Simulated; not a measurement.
# AlCl3: the cost of one run

Program: an electronic-structure code. Level of theory: DFT PBE, scalar-relativistic, plane waves, PAW. These are calculated values, not measurements.

3 further runs of the same task are left out: 2 that didn't finish, 1 set aside as unsound or not needed. Runs told in other sessions of the task aren't counted.

### 1 The starting structure

The structure is hexagonal, space group P-6m2 (No. 187). Conventional cell: a = 7.702 Å, b = 7.702 Å, c = 6.118 Å, α = 90.00°, β = 90.00°, γ = 120.00°. Around Al (site symmetry -6m2) lie 3 Cl at 2.08 Å. Cl (site symmetry mm2) is surrounded by 1 Al at 2.08 Å.

As a file:

```
CELL_PARAMETERS angstrom
7.70206 0.00000 0.00000
-3.85103 6.67018 0.00000
0.00000 0.00000 6.11789
ATOMIC_POSITIONS crystal
Al 0.66667 0.33333 0.50000
Cl 0.51064 0.48936 0.50000
Cl 0.51064 0.02128 0.50000
Cl 0.97872 0.48936 0.50000
```

It is the end of an earlier relaxation with the same method, from a generated guess; it needn't be the stable form of this composition. At a tolerance of 0.02 Å it has space group P-6m2 (No. 187); it has 78.58 Å³/atom, an uncorrected energy of -1.38 eV/atom over the elements.

### 2 Electronic structure at the relaxed geometry

File input.yaml:

```yaml
crystal:
  lattice:
    - [7.7020632639, 0.0, 0.0]
    - [-3.851031632, 6.6701824481, 0.0]
    - [0.0, 0.0, 6.1178882168]
  atoms:
    - { symbol: Al, position: [0.6666666667, 0.3333333333, 0.5] }
    - { symbol: Cl, position: [0.5106421872, 0.4893578128, 0.5] }
    - { symbol: Cl, position: [0.5106421872, 0.0212843744, 0.5] }
    - { symbol: Cl, position: [0.9787156256, 0.4893578128, 0.5] }
basis:
  ecutwfc: 420
kpoints:
  mp_grid: { grid: [6, 6, 4] }
  band_path:
    path:
      - [[0.0, 0.0, 0.0], [0.5, 0.0, 0.0], [0.33333333, 0.33333333, 0.0], [0.0, 0.0, 0.0], [0.0, 0.0, 0.5], [0.5, 0.0, 0.5], [0.33333333, 0.33333333, 0.5], [0.0, 0.0, 0.5]]
      - [[0.5, 0.0, 0.5], [0.5, 0.0, 0.0]]
      - [[0.33333333, 0.33333333, 0.5], [0.33333333, 0.33333333, 0.0]]
    npoints: 14
hamiltonian:
  xc: pbe
scf:
  occupations: { method: gaussian, width: 0.02 }
  n_extra_bands: 10
output:
  forces: true
  stress: true
  eigenvalues: true
  populations: true
  dos: { projected: true, de: 0.02, nscf_kmesh: { grid: [9, 9, 6] } }
  bader: true
```

Command:

```bash
$ dft run input.yaml --threads 1 --pin off --max-ram 2560MiB --backend cpu --events-out ev --progress --plain --runs-dir out
```

**Question.** How long does this run take on 1 thread of Intel Xeon at 2.50GHz (Skylake/Cascade Lake), shared host, and how much memory does it need?

About 2.9 min, with a peak of 0.77 GiB.
